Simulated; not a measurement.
# Cd2Te3: a trial structure relaxed, part 3 of 3

Aim: relax Cd2Te3 from this start, A-type sesquioxide type (P-3m1, No. 164), and see where it ends.

DFT PBE, scalar-relativistic, plane waves, PAW.

**4. The relaxation**

File input.yaml:

```yaml
crystal:
  lattice:
    - [4.2470007083, 0.0, 0.0]
    - [-2.1235003542, 3.6780105033, 0.0]
    - [0.0, 0.0, 9.4987585568]
  atoms:
    - { symbol: Cd, position: [0.3333333333, 0.6666666667, 0.194322412] }
    - { symbol: Cd, position: [0.6666666667, 0.3333333333, 0.805677588] }
    - { symbol: Te, position: [0.0, 0.0, 0.0] }
    - { symbol: Te, position: [0.3333333333, 0.6666666667, 0.6298807573] }
    - { symbol: Te, position: [0.6666666667, 0.3333333333, 0.3701192427] }
basis:
  ecutwfc: 420
kpoints:
  mp_grid: { grid: [12, 12, 4] }
hamiltonian:
  xc: pbe
scf:
  occupations: { method: gaussian, width: 0.1 }
output:
  forces: true
  stress: true
  eigenvalues: true
relax:
  adjacent_minimum: "off"
  f_tol: 0.01
  max_steps: 80
  cell: { stress_tol: 0.05 }
```

The run is started by

```sh
dft run input.yaml --threads 1 --pin off --max-ram 2560MiB --backend cpu --events-out ev --progress --plain --runs-dir out
```

Log:

```text
Warning: RAYON_NUM_THREADS=1 ignored (pool sized by the plan → 1); use --threads N
Engine: dft, x86_64-unknown-linux-gnu
Pseudopotentials: kind: paw
Pseudopotential: Cd, paw, valence charge 20, recommended cutoff 420 eV (normal), Cd.paw
Pseudopotential: Te, paw, valence charge 16, recommended cutoff 420 eV (normal), Te.paw
Functional definition: PBE
  parameter kappa = 0.804
  parameter beta = 0.06672455060314922
  exchange = pbe_x(kappa = kappa, mu = beta*pi^2/3)
  correlation = pbe_c(beta = beta)
Crystal: 5 atoms, lattice volume = 148.375 Å³
Basis set: ecut = 420 eV, 2917 PW (Γ), exchange–correlation on 60×60×128 points (8 copies of the dense FFT grid, shifted against one another)
Bands: 53, of which v1, the nominal top of the filled ones, is band 44 counted from 1 (43 counted from 0)
Symmetry: 12 space group operations
Space group: P-3m1 (ITA 164), of the structure as read, at distance tolerance 5.3e-5 Å
k-points: 69 of 576
Non-local potential: Cd, projectors of the file, l = 0: 3, l = 1: 2, l = 2: 2, l = 3: 1
Non-local potential: Te, projectors of the file, l = 0: 2, l = 1: 2, l = 2: 2, l = 3: 2
PAW form: soft (Blöchl's): semilocal exchange-correlation on the pseudo side does not see the compensation charge
PAW one-centre angular grid: Cd, 590 points (default); XC on 64 Gauss nodes
PAW one-centre angular grid: Te, 590 points (default); XC on 64 Gauss nodes
Initial density: superposition of atomic densities (neutral atoms: chi_scale 0, normalization atom), corrected by the library's trained network
Initial wavefunctions: pseudopotential atomic-orbital guess
Functional: x = pbe(κ = 0.804, μ = 0.2195149727645171), c = pbe(β = 0.06672455060314922)
SCF iter   1: F=—  HF=-37449.319056 eV  |F-HF|=—  |Δ(HF+E_count)|=         —  Δρ=1.33e-3  dr2=4.30e-3  ethr=1.77e-3  ⟨swp⟩=6.8  Hψ=13426  notcnv=0  defer=87
preconditioner: auto → LDOS  [metal: Δε(μ)=0.003 eV  Ē_g=10.669 eV  σ=0.100 eV  W_gap=0.02  n_scr=36 (ndim 8)  ℏωp=19.8 eV  f_vac=0.030  D(μ)=3.98/eV (n_scr^D=36)  β→1.0]
SCF iter   2: F=—  HF=-37449.320133 eV  |F-HF|=—  |Δ(HF+E_count)|=   1.08e-3  Δρ=6.06e-4  dr2=6.28e-4  ethr=4.88e-6  ⟨swp⟩=2.5  Hψ=6803  notcnv=0  defer=104
SCF iter   3: F=—  HF=-37449.320126 eV  |F-HF|=—  |Δ(HF+E_count)|=   6.66e-6  Δρ=4.27e-4  dr2=4.38e-4  ethr=7.14e-7  ⟨swp⟩=2.0  Hψ=6003  notcnv=0  defer=104
SCF iter   4: F=—  HF=-37449.320019 eV  |F-HF|=—  |Δ(HF+E_count)|=   1.07e-4  Δρ=6.42e-5  dr2=7.58e-6  ethr=4.98e-7  ⟨swp⟩=2.0  Hψ=5979  notcnv=0  defer=104
SCF iter   5: F=—  HF=-37449.320029 eV  |F-HF|=—  |Δ(HF+E_count)|=   9.68e-6  Δρ=2.49e-5  dr2=1.01e-6  ethr=8.62e-9  ⟨swp⟩=2.0  Hψ=6008  notcnv=0  defer=104
SCF iter   6: F=—  HF=-37449.320029 eV  |F-HF|=—  |Δ(HF+E_count)|=   1.25e-7  Δρ=1.03e-5  dr2=1.77e-7  ethr=1.14e-9  ⟨swp⟩=2.0  Hψ=6445  notcnv=0  defer=104
SCF iter   7: F=-37449.320029 eV  HF=-37449.320029 eV  |F-HF|=7.79e-10  |Δ(HF+E_count)|=   7.00e-9  Δρ=1.93e-6  dr2=8.15e-9  ethr=1.14e-10  ⟨swp⟩=10.6  Hψ=15646  notcnv=0
SCF 1 converged in 7 iterations: F = -37449.320029 eV  dr2 = 8.15e-9
relax step   1: F+E_penalty+E_count = -37449.32002871 eV  Δ(F+E_penalty+E_count) = +0.000e0 eV  max|allowed force component| = 6.407e-2 eV/Å  Δτ_max = 0.0000 Å  P = -0.005 GPa  Ω = 148.375 Å³  (7 SCF iters, dr2 threshold 1.00e-7 eV, accepted)
Crystal: 5 atoms, lattice volume = 148.650 Å³
Basis set: ecut = 420 eV, 2905 PW (Γ), exchange–correlation on 60×60×128 points (8 copies of the dense FFT grid, shifted against one another)
Initial density: handed on by an earlier stage of this run
Initial wavefunctions: those handed on with the density
iter 1 solved again at ethr=4.84e-6 eV; its pass at ethr=3.10e-3 eV (dr2=4.26e-3 eV) is discarded
SCF iter   1: F=—  HF=-37449.321517 eV  |F-HF|=—  |Δ(HF+E_count)|=         —  Δρ=9.40e-4  dr2=4.25e-3  ethr=4.84e-6  ⟨swp⟩=2.2  Hψ=15822  notcnv=0
preconditioner: auto → LDOS  [metal: Δε(μ)=0.004 eV  Ē_g=10.675 eV  σ=0.100 eV  W_gap=0.02  n_scr=36 (ndim 8)  ℏωp=19.7 eV  f_vac=0.031  D(μ)=3.97/eV (n_scr^D=36)  β→1.0]
SCF iter   2: F=—  HF=-37449.321240 eV  |F-HF|=—  |Δ(HF+E_count)|=   2.77e-4  Δρ=6.43e-4  dr2=8.87e-4  ethr=4.83e-6  ⟨swp⟩=2.0  Hψ=6143  notcnv=0
SCF iter   3: F=—  HF=-37449.321006 eV  |F-HF|=—  |Δ(HF+E_count)|=   2.34e-4  Δρ=2.46e-4  dr2=1.98e-4  ethr=1.01e-6  ⟨swp⟩=2.0  Hψ=6148  notcnv=0
SCF iter   4: F=—  HF=-37449.320979 eV  |F-HF|=—  |Δ(HF+E_count)|=   2.69e-5  Δρ=8.40e-5  dr2=2.59e-5  ethr=2.25e-7  ⟨swp⟩=2.0  Hψ=5361  notcnv=0
SCF iter   5: F=—  HF=-37449.320974 eV  |F-HF|=—  |Δ(HF+E_count)|=   4.78e-6  Δρ=1.75e-5  dr2=1.59e-6  ethr=2.95e-8  ⟨swp⟩=3.0  Hψ=6285  notcnv=0
SCF iter   6: F=-37449.320974 eV  HF=-37449.320974 eV  |F-HF|=2.57e-8  |Δ(HF+E_count)|=   2.35e-7  Δρ=3.71e-6  dr2=3.93e-8  ethr=2.92e-10  ⟨swp⟩=7.5  Hψ=15321  notcnv=0
SCF 2 converged in 6 iterations: F = -37449.320974 eV  dr2 = 3.93e-8
relax step   2: F+E_penalty+E_count = -37449.32097388 eV  Δ(F+E_penalty+E_count) = -9.452e-4 eV  max|allowed force component| = 5.168e-2 eV/Å  Δτ_max = 0.0238 Å  P = +0.034 GPa  Ω = 148.650 Å³  energy of the carried Pulay correction = -6.195e-5 eV  (6 SCF iters, dr2 threshold 2.57e-7 eV, accepted)
Crystal: 5 atoms, lattice volume = 148.692 Å³
iter 1 solved again at ethr=1.62e-7 eV; its pass at ethr=3.10e-3 eV (dr2=1.43e-4 eV) is discarded
SCF iter   1: F=—  HF=-37449.321615 eV  |F-HF|=—  |Δ(HF+E_count)|=         —  Δρ=3.92e-4  dr2=1.54e-4  ethr=1.62e-7  ⟨swp⟩=3.0  Hψ=15701  notcnv=0
preconditioner: auto → LDOS  [metal: Δε(μ)=0.012 eV  Ē_g=10.678 eV  σ=0.100 eV  W_gap=0.07  n_scr=36 (ndim 8)  ℏωp=19.7 eV  f_vac=0.031  D(μ)=3.99/eV (n_scr^D=36)  β→1.0]
SCF iter   2: F=—  HF=-37449.321628 eV  |F-HF|=—  |Δ(HF+E_count)|=   1.37e-5  Δρ=2.48e-4  dr2=1.07e-4  ethr=1.62e-7  ⟨swp⟩=2.0  Hψ=6564  notcnv=0
SCF iter   3: F=—  HF=-37449.321590 eV  |F-HF|=—  |Δ(HF+E_count)|=   3.80e-5  Δρ=3.88e-5  dr2=1.75e-6  ethr=1.22e-7  ⟨swp⟩=2.0  Hψ=6139  notcnv=0
SCF iter   4: F=—  HF=-37449.321590 eV  |F-HF|=—  |Δ(HF+E_count)|=   7.96e-8  Δρ=1.03e-5  dr2=2.22e-7  ethr=1.99e-9  ⟨swp⟩=2.0  Hψ=6171  notcnv=0
SCF iter   5: F=-37449.321590 eV  HF=-37449.321590 eV  |F-HF|=4.01e-9  |Δ(HF+E_count)|=   2.85e-8  Δρ=3.42e-6  dr2=2.49e-8  ethr=1.90e-10  ⟨swp⟩=7.0  Hψ=14573  notcnv=0
SCF 3 converged in 5 iterations: F = -37449.321590 eV  dr2 = 2.49e-8
relax step   3: F+E_penalty+E_count = -37449.32159039 eV  Δ(F+E_penalty+E_count) = -6.165e-4 eV  max|allowed force component| = 2.042e-2 eV/Å  Δτ_max = 0.0081 Å  P = +0.009 GPa  Ω = 148.692 Å³  energy of the carried Pulay correction = -7.124e-5 eV  (5 SCF iters, dr2 threshold 1.67e-7 eV, accepted)
Crystal: 5 atoms, lattice volume = 148.642 Å³
iter 1 solved again at ethr=2.79e-7 eV; its pass at ethr=3.10e-3 eV (dr2=2.46e-4 eV) is discarded
SCF iter   1: F=—  HF=-37449.321700 eV  |F-HF|=—  |Δ(HF+E_count)|=         —  Δρ=2.66e-4  dr2=2.66e-4  ethr=2.79e-7  ⟨swp⟩=2.0  Hψ=15382  notcnv=0
preconditioner: auto → LDOS  [metal: Δε(μ)=0.004 eV  Ē_g=10.676 eV  σ=0.100 eV  W_gap=0.02  n_scr=36 (ndim 8)  ℏωp=19.7 eV  f_vac=0.031  D(μ)=3.99/eV (n_scr^D=36)  β→1.0]
SCF iter   2: F=—  HF=-37449.321692 eV  |F-HF|=—  |Δ(HF+E_count)|=   7.68e-6  Δρ=1.83e-4  dr2=5.14e-5  ethr=2.79e-7  ⟨swp⟩=2.1  Hψ=5078  notcnv=0
SCF iter   3: F=—  HF=-37449.321684 eV  |F-HF|=—  |Δ(HF+E_count)|=   8.22e-6  Δρ=5.45e-5  dr2=1.55e-5  ethr=5.84e-8  ⟨swp⟩=2.0  Hψ=6536  notcnv=0
SCF iter   4: F=—  HF=-37449.321690 eV  |F-HF|=—  |Δ(HF+E_count)|=   5.96e-6  Δρ=2.40e-5  dr2=2.78e-6  ethr=1.76e-8  ⟨swp⟩=1.0  Hψ=3657  notcnv=0
SCF iter   5: F=—  HF=-37449.321689 eV  |F-HF|=—  |Δ(HF+E_count)|=   4.21e-7  Δρ=5.49e-6  dr2=1.48e-7  ethr=3.16e-9  ⟨swp⟩=2.0  Hψ=4504  notcnv=0
SCF iter   6: F=-37449.321689 eV  HF=-37449.321689 eV  |F-HF|=5.82e-10  |Δ(HF+E_count)|=   1.54e-8  Δρ=8.89e-7  dr2=8.51e-10  ethr=2.96e-11  ⟨swp⟩=6.8  Hψ=14571  notcnv=0
SCF 4 converged in 6 iterations: F = -37449.321689 eV  dr2 = 8.51e-10
relax step   4: F+E_penalty+E_count = -37449.32168943 eV  Δ(F+E_penalty+E_count) = -9.905e-5 eV  max|allowed force component| = 2.423e-3 eV/Å  Δτ_max = 0.0048 Å  P = +0.056 GPa  Ω = 148.642 Å³  energy of the carried Pulay correction = -6.000e-5 eV  (6 SCF iters, dr2 threshold 2.61e-8 eV, accepted)
Crystal: 5 atoms, lattice volume = 148.807 Å³
iter 1 solved again at ethr=2.75e-8 eV; its pass at ethr=3.10e-3 eV (dr2=2.42e-5 eV) is discarded
SCF iter   1: F=—  HF=-37449.321684 eV  |F-HF|=—  |Δ(HF+E_count)|=         —  Δρ=4.56e-5  dr2=1.59e-5  ethr=2.75e-8  ⟨swp⟩=2.8  Hψ=14796  notcnv=0
preconditioner: auto → LDOS  [metal: Δε(μ)=0.002 eV  Ē_g=10.673 eV  σ=0.100 eV  W_gap=0.01  n_scr=36 (ndim 8)  ℏωp=19.7 eV  f_vac=0.031  D(μ)=3.99/eV (n_scr^D=36)  β→1.0]
SCF iter   2: F=—  HF=-37449.321705 eV  |F-HF|=—  |Δ(HF+E_count)|=   2.07e-5  Δρ=3.53e-5  dr2=2.47e-6  ethr=1.81e-8  ⟨swp⟩=2.0  Hψ=6145  notcnv=0
SCF iter   3: F=—  HF=-37449.321704 eV  |F-HF|=—  |Δ(HF+E_count)|=   5.75e-7  Δρ=1.53e-5  dr2=8.21e-7  ethr=2.80e-9  ⟨swp⟩=2.0  Hψ=6151  notcnv=0
SCF iter   4: F=—  HF=-37449.321704 eV  |F-HF|=—  |Δ(HF+E_count)|=   1.43e-7  Δρ=5.24e-6  dr2=1.50e-7  ethr=9.33e-10  ⟨swp⟩=2.0  Hψ=4853  notcnv=0
SCF iter   5: F=-37449.321704 eV  HF=-37449.321704 eV  |F-HF|=5.95e-9  |Δ(HF+E_count)|=   2.25e-8  Δρ=1.27e-6  dr2=6.59e-9  ethr=2.37e-11  ⟨swp⟩=4.4  Hψ=15458  notcnv=0
SCF 5 converged in 5 iterations: F = -37449.321704 eV  dr2 = 6.59e-9
relax step   5: F+E_penalty+E_count = -37449.32170404 eV  Δ(F+E_penalty+E_count) = -1.460e-5 eV  max|allowed force component| = 5.211e-4 eV/Å  Δτ_max = 0.0008 Å  P = +0.007 GPa  Ω = 148.807 Å³  energy of the carried Pulay correction = -9.716e-5 eV  (5 SCF iters, dr2 threshold 2.09e-8 eV, accepted)
Initial wavefunctions: pseudopotential atomic-orbital guess (no wavefunctions were taken with the density)
iter 1 solved again at ethr=1.28e-7 eV; its pass at ethr=3.10e-3 eV (dr2=1.13e-4 eV) is discarded
SCF iter   1: F=—  HF=-37449.321562 eV  |F-HF|=—  |Δ(HF+E_count)|=         —  Δρ=9.26e-5  dr2=2.89e-7  ethr=1.28e-7  ⟨swp⟩=3.9  Hψ=23009  notcnv=0
SCF iter   2: F=—  HF=-37449.321799 eV  |F-HF|=—  |Δ(HF+E_count)|=   2.37e-4  Δρ=1.97e-6  dr2=4.36e-9  ethr=3.28e-10  ⟨swp⟩=2.3  Hψ=6317  notcnv=0
SCF iter   3: F=—  HF=-37449.321799 eV  |F-HF|=—  |Δ(HF+E_count)|=   1.60e-9  Δρ=1.39e-6  dr2=2.92e-9  ethr=4.95e-12  ⟨swp⟩=2.0  Hψ=6724  notcnv=0
SCF iter   4: F=—  HF=-37449.321799 eV  |F-HF|=—  |Δ(HF+E_count)|=   1.03e-9  Δρ=3.35e-7  dr2=1.69e-10  ethr=3.31e-12  ⟨swp⟩=2.0  Hψ=6137  notcnv=0
SCF iter   5: F=-37449.321799 eV  HF=-37449.321799 eV  |F-HF|=4.37e-11  |Δ(HF+E_count)|=  2.91e-11  Δρ=1.29e-7  dr2=3.04e-11  ethr=1.00e-12  ⟨swp⟩=7.1  Hψ=13859  notcnv=0
SCF 6 converged in 5 iterations: F = -37449.321799 eV  dr2 = 3.04e-11
relax step   6: F+E_penalty+E_count = -37449.32179859 eV  Δ(F+E_penalty+E_count) = -9.455e-5 eV  max|allowed force component| = 5.215e-4 eV/Å  Δτ_max = 0.0000 Å  P = +0.007 GPa  Ω = 148.807 Å³  stress off target by 9.78e-3 GPa  SCF on the basis re-selected at this cell (its energy is not comparable with the rows above)  (5 SCF iters)
basis re-selected at this cell: Δ(F+E_penalty+E_count) = -9.455e-5 eV, ΔP = -0.000 GPa vs the last step (what re-selecting the basis moved, of the pressure what is left beyond the Pulay correction that the steps carried, after the strain that the cell walked since its last selection, with what the two solves' SCF thresholds leave and, on support functions, any second-order correction that the steps lacked; it is no measure of the basis error at this ecutwfc). This SCF's stress stands 9.78e-3 GPa from its target on what of the cell is left free (relax.cell.stress_tol is 5.00e-2 GPa) and its largest allowed force component is 5.21e-4 eV/Å (relax.f_tol is 1.00e-2 eV/Å): within both
SCF converged after 5 iterations
Free energy (F): -37449.321799 eV
Harris-Foulkes:  -37449.321799 eV  (|F-HF|=4.37e-11)
Internal energy: -37449.301845 eV  (E = F + TS)
E sigma→0 (E₀):  -37449.311822 eV
Entropy (-TS):   -0.019954 eV (-3.991 meV/atom)
Fermi energy:    9.584055 eV
--- Per-component energies (eV) ---
  E_band       = -1691.582699
  E_kinetic    = 1548.739051
  E_local      = -10956.830456  (includes V_loc(G=0)·N_el)
  E_nonlocal   = -864.474049
  E_hartree    = 5777.282789
  E_xc         = -725.012611
  E_vxc        = -753.915791  (∫ρ·V_xc dr)
  E_paw        = -22153.077947  (= ΣΔE_a)
  E_vpaw       = -2219.666768  (= ΣTr[D̂ρ^β])
  E_aug_tail   = -0.000507  (compensation charges beyond the density's cutoff)
  E_ewald      = -10075.928116
  E_smearing   = -0.019954  (= −TS)
  E_closure    = 0.000000  (closes the sum)
  Σ components = -37449.321799   (vs F -37449.321799, Δ=0.00e0)
--- Forces (eV/Å), atoms counted from 1 ---
  atom   1  Cd    -0.00000000     0.00000000     0.00052149
  atom   2  Cd     0.00000000     0.00000000    -0.00052149
  atom   3  Te     0.00000000     0.00000000     0.00000000
  atom   4  Te     0.00000000     0.00000000     0.00031671
  atom   5  Te    -0.00000000    -0.00000000    -0.00031671
  max |Σ_I F_I| component: 1.45e-18 eV/Å
--- Stress (GPa, compression-positive) ---
        0.005728      -0.000000       0.000000
       -0.000000       0.005728      -0.000000
        0.000000      -0.000000       0.009776
  P = ⅓ Tr σ = 0.0071 GPa (0.071 kbar)
--- Band table (eV; the first three rows and the last of 69) ---
  k-point 0: bands = ["-92.8274", "-92.8274", "-53.8866", "-53.8866", "-53.8866", "-53.8866", "-53.8863", "-53.8863", "-26.9925", "-26.9891", "-26.9843", "-26.9843", "-26.9760", "-26.9760", "-26.9467", "-26.9467", "-26.9451", "-26.9451", "-26.8712", "-26.8677", "-26.8677", "-26.8495", "-26.8495", "-2.3437", "-1.4664", "-0.9778", "1.0818", "1.0818", "1.1401", "1.1401", "1.2109", "1.2380", "1.2767", "1.2767", "1.3093", "1.3093", "5.4028", "6.0247", "8.9537", "8.9537", "9.2228", "9.2228", "9.8362", "9.8988", "9.8988", "11.2408", "13.0236", "13.5320", "14.3791", "14.3791", "14.8903", "15.2107", "15.2107"]
  k-point 1: bands = ["-92.8274", "-92.8274", "-53.8866", "-53.8866", "-53.8866", "-53.8866", "-53.8864", "-53.8863", "-26.9925", "-26.9891", "-26.9843", "-26.9843", "-26.9760", "-26.9760", "-26.9467", "-26.9467", "-26.9451", "-26.9451", "-26.8712", "-26.8677", "-26.8677", "-26.8495", "-26.8495", "-2.2757", "-1.6959", "-0.7804", "1.0797", "1.0797", "1.1423", "1.1423", "1.1943", "1.2446", "1.2767", "1.2767", "1.3093", "1.3093", "4.9088", "6.8072", "8.9101", "8.9101", "9.1300", "9.2974", "9.2974", "9.8668", "9.8668", "11.7808", "12.9576", "13.5717", "14.2059", "14.2059", "15.0110", "15.5691", "15.5691"]
  k-point 2: bands = ["-92.8274", "-92.8274", "-53.8866", "-53.8866", "-53.8866", "-53.8866", "-53.8864", "-53.8863", "-26.9925", "-26.9891", "-26.9843", "-26.9843", "-26.9760", "-26.9760", "-26.9467", "-26.9467", "-26.9451", "-26.9451", "-26.8712", "-26.8677", "-26.8677", "-26.8495", "-26.8495", "-2.1490", "-1.9243", "-0.6410", "1.0778", "1.0778", "1.1444", "1.1444", "1.1793", "1.2484", "1.2767", "1.2767", "1.3092", "1.3092", "4.6440", "7.8683", "8.0650", "8.8779", "8.8779", "9.3666", "9.3666", "9.8287", "9.8287", "12.1765", "13.0168", "13.4605", "14.0887", "14.0887", "15.3996", "15.7632", "15.9435"]
  k-point 68: bands = ["-92.8274", "-92.8274", "-53.8868", "-53.8868", "-53.8868", "-53.8868", "-53.8863", "-53.8863", "-26.9905", "-26.9905", "-26.9863", "-26.9796", "-26.9796", "-26.9739", "-26.9474", "-26.9453", "-26.9453", "-26.9432", "-26.8702", "-26.8680", "-26.8680", "-26.8485", "-26.8485", "-1.1458", "-1.0506", "-1.0506", "1.0947", "1.2478", "1.2478", "1.2708", "1.2880", "1.3333", "1.3333", "1.5021", "1.5021", "1.5975", "4.9941", "4.9941", "5.9586", "7.0132", "7.0132", "7.9930", "8.0043", "8.0043", "8.2900", "12.6699", "12.6699", "15.1679", "15.2772", "15.2772", "15.3140", "16.4803", "16.4803"]
--- Relaxed structure (5 steps of the walk, 5 accepted, 1 SCFs on fresh bases) ---
  F+E_penalty+E_count = -37449.32179859 eV   max|allowed force component| = 5.215e-4 eV/Å   (the final SCF, on the basis selected at the relaxed cell)
  cell:  # Å, volume = 148.8071 Å³
    - [4.262277897890781, 2.897148942314769e-11, -1.432701436746818e-30]
    - [-2.1311389489704804, 3.691240937547866, 7.17097785505908e-31]
    - [-3.204812700075147e-30, 2.1597325279951484e-33, 9.458221268265069]
  atoms:
    - { symbol: Cd, position: [0.33333333333333326, 0.6666666666666667, 0.19416928457612345] }
    - { symbol: Cd, position: [0.6666666666666665, 0.3333333333333333, 0.8058307154238766] }
    - { symbol: Te, position: [-4.4094828077434716e-36, 2.4436235475177823e-35, 0.0] }
    - { symbol: Te, position: [0.33333333333333326, 0.6666666666666667, 0.6320978972986383] }
    - { symbol: Te, position: [0.6666666666666665, 0.3333333333333333, 0.3679021027013618] }
```

Wall time 2.5 min (1 thread of Intel Xeon Platinum 8375C at 2.90GHz (Ice Lake), shared host); peak memory 0.71 GiB.

Step by step:

| step | E - E(step 1) (eV/cell) | largest force component (eV/Å) | pressure (GPa) | volume (Å³) |
| --- | --- | --- | --- | --- |
| 1 | 0.0000 | 0.0641 | 0.00 | 148.38 |
| 2 | -0.0009 | 0.0517 | 0.03 | 148.65 |
| 3 | -0.0016 | 0.0204 | 0.01 | 148.69 |
| 4 | -0.0017 | 0.0024 | 0.06 | 148.64 |
| 5 | -0.0017 | 0.0005 | 0.01 | 148.81 |
| 6 | -0.0018 | 0.0005 | 0.01 | 148.81 |

Step 1 is the start. Step 6 repeats the geometry before it on a plane-wave basis chosen anew for that cell, so its energy need not be comparable with the rows above.

|  | before | after | change |
| --- | --- | --- | --- |
| a (Å) | 4.247 | 4.262 | +0.4 % |
| b (Å) | 4.247 | 4.262 | +0.4 % |
| c (Å) | 9.499 | 9.458 | -0.4 % |
| volume (Å³/atom) | 29.68 | 29.76 | +0.3 % |
| shortest distance (Å) | 2.967 | 2.959 | -0.3 % |
| space group (0.01 Å) | P-3m1 | P-3m1 | same |

Forces and stress were held to the start's 12 operations: a distortion of lower symmetry was not tested.

**5. Results**

The summary covers parts 1 to 3. Changes of volume or cell count from the first structure of part 1.

Formation energies count from the elements, computed with the same settings in runs not shown here.

| quantity | value |
| --- | --- |
| cell | a = 4.262 Å, b = 4.262 Å, c = 9.458 Å, α = 90.00°, β = 90.00°, γ = 120.00° |
| space group | P-3m1 (No. 164) |
| volume | 29.76 Å³/atom |
| gap on the mesh | none (metal) |
| formation energy from the elements | -0.107 eV/atom |

**Reading.** The space group stayed P-3m1, and from the first guess the volume went from 28.63 to 29.76 Å³/atom. With -0.11 eV/atom it lies under the elements, which doesn't yet make it stable against other compounds of them. Spin-orbit coupling is left out for Te.
